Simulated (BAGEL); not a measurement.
# C2H6BP (SMILES [BH3-][PH+]1C=C1): HF/3-21G (density fitting with qzvpp-jkfit)

What is the vertical singlet–triplet gap of C2H6BP at HF/3-21G (density fitting with qzvpp-jkfit)? 

The calculation is run with BAGEL 1.2.2.

1 further run of the same task is left out (set aside as unsound or not needed). Runs told in other sessions of the task aren't counted.

### 1 The structure to begin with

The species is C2H6BP (10 atoms), meant as a singlet with charge 0. SMILES: `[BH3-][PH+]1C=C1`. The shape is that of a GFN2-xTB optimisation.

Bond lengths: B1–P2 1.948 Å, P2–C3 1.818 Å, P2–C4 1.818 Å, C3–C4 1.317 Å, B1–H5 1.188 Å, B1–H6 1.188 Å, B1–H7 1.190 Å, P2–H8 1.412 Å, C3–H9 1.069 Å, C4–H10 1.069 Å. Some angles: B1–P2–C3 125.5°, B1–P2–C4 125.4°, C3–P2–C4 42.5°, P2–C3–C4 68.8°, P2–C4–C3 68.8°, B1–P2–H8 128.6°, C3–P2–H8 102.1°, C4–P2–H8 102.1°, P2–B1–H5 105.4°, P2–B1–H6 105.4°.

### 2 The energy at HF/3-21G (density fitting with qzvpp-jkfit)

job.json

```json
{ "bagel" : [

{
  "title" : "molecule",
  "basis" : "3-21g",
  "df_basis" : "qzvpp-jkfit",
  "angstrom" : true,
  "geometry" : [
    { "atom" : "B", "xyz" : [      -1.410150,       0.298620,      -0.981690 ] },
    { "atom" : "P", "xyz" : [      -0.201260,      -0.441040,       0.354770 ] },
    { "atom" : "C", "xyz" : [       1.613220,      -0.453870,       0.243300 ] },
    { "atom" : "C", "xyz" : [       1.194860,       0.440750,       1.115080 ] },
    { "atom" : "H", "xyz" : [      -1.699660,      -0.613460,      -1.685080 ] },
    { "atom" : "H", "xyz" : [      -2.331380,       0.730200,      -0.368790 ] },
    { "atom" : "H", "xyz" : [      -0.730250,       1.125930,      -1.499920 ] },
    { "atom" : "H", "xyz" : [      -0.447540,      -1.468370,       1.291520 ] },
    { "atom" : "H", "xyz" : [       2.486970,      -0.838180,      -0.237680 ] },
    { "atom" : "H", "xyz" : [       1.525210,       1.219420,       1.768500 ] }
  ]
},

{ "title" : "hf", "charge" : 0 },

{ "title" : "print", "file" : "orbitals.molden", "orbitals" : true }

]}
```

The run is started by

```
$ BAGEL_NUM_THREADS=1 BAGEL job.json > job.out
```

Standard output:

```text
* using 1 threads per process

  ===============================================================
  ===============================================================

  *** Geometry ***

  { "atom" : "B", "xyz" : [     -2.664797,      0.564310,     -1.855125 ] },
  { "atom" : "P", "xyz" : [     -0.380326,     -0.833445,      0.670418 ] },
  { "atom" : "C", "xyz" : [      3.048544,     -0.857690,      0.459770 ] },
  { "atom" : "C", "xyz" : [      2.257958,      0.832897,      2.107196 ] },
  { "atom" : "H", "xyz" : [     -3.211892,     -1.159271,     -3.184340 ] },
  { "atom" : "H", "xyz" : [     -4.405670,      1.379878,     -0.696912 ] },
  { "atom" : "H", "xyz" : [     -1.379973,      2.127699,     -2.834438 ] },
  { "atom" : "H", "xyz" : [     -0.845728,     -2.774817,      2.440619 ] },
  { "atom" : "H", "xyz" : [      4.699692,     -1.583931,     -0.449150 ] },
  { "atom" : "H", "xyz" : [      2.882229,      2.304370,      3.341981 ] },

  Number of auxiliary basis functions:      461

  Since a DF basis is specified, we compute 2- and 3-index integrals:
    o Being stored without compression. Storage requirement is 0.010 GB

  Number of basis functions:       52
  Number of electrons      :       38

    * METHOD: MOLECULE                             0.14

  *** RHF ***

  === Nuclear Repulsion ===
   145.1382712418

      * DIIS with orbital gradients will be used.

  === RHF iteration (3-21g) ===
      0       -442.11377116          0.01389505           0.03
      1       -442.17261448          0.00338099           0.03
      2       -442.17675931          0.00105934           0.03
      3       -442.17717717          0.00018165           0.03
      4       -442.17719276          0.00006627           0.03
      5       -442.17719500          0.00001132           0.03
      6       -442.17719511          0.00000293           0.03
      7       -442.17719512          0.00000051           0.03
      8       -442.17719512          0.00000025           0.03
      9       -442.17719512          0.00000009           0.03
     10       -442.17719512          0.00000003           0.03
     11       -442.17719512          0.00000001           0.03
    * SCF iteration converged.

    * Permanent dipole moment:
           (   -1.448155,     0.513183,    -1.218859) a.u.

    * METHOD: HF                                   0.46

    * METHOD: PRINT                                0.01

  ===============================================================
```

Run time: 0.79 s. Hardware: 1 thread of Arm Neoverse V2, shared host.

### 3 The triplet, same level

job.json

```json
{ "bagel": [

{
  "title": "molecule",
  "basis": "3-21g",
  "df_basis": "qzvpp-jkfit",
  "angstrom": true,
  "geometry": [
    { "atom": "B", "xyz": [   -1.410150,    0.298620,   -0.981690 ] },
    { "atom": "P", "xyz": [   -0.201260,   -0.441040,    0.354770 ] },
    { "atom": "C", "xyz": [    1.613220,   -0.453870,    0.243300 ] },
    { "atom": "C", "xyz": [    1.194860,    0.440750,    1.115080 ] },
    { "atom": "H", "xyz": [   -1.699660,   -0.613460,   -1.685080 ] },
    { "atom": "H", "xyz": [   -2.331380,    0.730200,   -0.368790 ] },
    { "atom": "H", "xyz": [   -0.730250,    1.125930,   -1.499920 ] },
    { "atom": "H", "xyz": [   -0.447540,   -1.468370,    1.291520 ] },
    { "atom": "H", "xyz": [    2.486970,   -0.838180,   -0.237680 ] },
    { "atom": "H", "xyz": [    1.525210,    1.219420,    1.768500 ] }
  ]
},
{ "title": "uhf", "charge": 0, "nopen": 2 },
{ "title": "print", "file": "orbitals.molden", "orbitals": true }

]}
```

The run is started by

```
$ BAGEL_NUM_THREADS=1 BAGEL job.json > job.out
```

Standard output:

```text
* using 1 threads per process

  ===============================================================
  ===============================================================

  *** Geometry ***

  { "atom" : "B", "xyz" : [     -2.664797,      0.564310,     -1.855125 ] },
  { "atom" : "P", "xyz" : [     -0.380326,     -0.833445,      0.670418 ] },
  { "atom" : "C", "xyz" : [      3.048544,     -0.857690,      0.459770 ] },
  { "atom" : "C", "xyz" : [      2.257958,      0.832897,      2.107196 ] },
  { "atom" : "H", "xyz" : [     -3.211892,     -1.159271,     -3.184340 ] },
  { "atom" : "H", "xyz" : [     -4.405670,      1.379878,     -0.696912 ] },
  { "atom" : "H", "xyz" : [     -1.379973,      2.127699,     -2.834438 ] },
  { "atom" : "H", "xyz" : [     -0.845728,     -2.774817,      2.440619 ] },
  { "atom" : "H", "xyz" : [      4.699692,     -1.583931,     -0.449150 ] },
  { "atom" : "H", "xyz" : [      2.882229,      2.304370,      3.341981 ] },

  Number of auxiliary basis functions:      461

  Since a DF basis is specified, we compute 2- and 3-index integrals:
    o Being stored without compression. Storage requirement is 0.010 GB

  Number of basis functions:       52
  Number of electrons      :       38

    * METHOD: MOLECULE                             0.14

  *** Open-shell HF ***

  === Nuclear Repulsion ===
   145.1382712418

      * DIIS with orbital gradients will be used.

  === UHF iteration (3-21g) ===
      0       -441.92046679          0.03353224           0.06
      1       -442.01359072          0.01524302           0.05
      2       -442.03660263          0.00933151           0.06
      3       -442.04512699          0.00282478           0.06
      4       -442.04909281          0.00101066           0.06
      5       -442.04986435          0.00037804           0.07
      6       -442.05008574          0.00018387           0.06
      7       -442.05018029          0.00010929           0.06
      8       -442.05023721          0.00003495           0.06
      9       -442.05024422          0.00001359           0.06
     10       -442.05024562          0.00000655           0.06
     11       -442.05024641          0.00000339           0.06
     12       -442.05024666          0.00000215           0.06
     13       -442.05024679          0.00000101           0.06
     14       -442.05024681          0.00000045           0.06
     15       -442.05024681          0.00000025           0.06
     16       -442.05024681          0.00000016           0.06
     17       -442.05024681          0.00000009           0.06
     18       -442.05024681          0.00000004           0.06
     19       -442.05024681          0.00000002           0.06
     20       -442.05024681          0.00000001           0.06
     21       -442.05024681          0.00000001           0.06
    * SCF iteration converged.

    * S^2 (UHF) is 2.0616

    * Permanent dipole moment:
           (   -1.255441,     0.587300,    -1.202545) a.u.

    * METHOD: UHF                                  1.41

    * METHOD: PRINT                                0.01

  ===============================================================
```

Wall time 1.7 s (1 thread of Arm Neoverse V2, shared host).

### 4 Outcome

Level: HF/3-21G (density fitting with qzvpp-jkfit).

| quantity | value |
| --- | --- |
| singlet: total energy | -442.17720 Eh |
| singlet: dipole moment | 4.98 D |
| singlet: HOMO energy | -10.76 eV |
| singlet: LUMO energy | 3.27 eV |
| singlet: HOMO–LUMO gap | 14.03 eV |
| triplet: total energy | -442.05025 Eh |
| triplet: dipole moment | 4.66 D |
| triplet: ⟨S²⟩ | 2.062 |
| vertical energy of the triplet above the singlet | 3.454 eV |

**Reading.** At this shape the triplet lies 3.45 eV (80 kcal/mol) above the singlet.
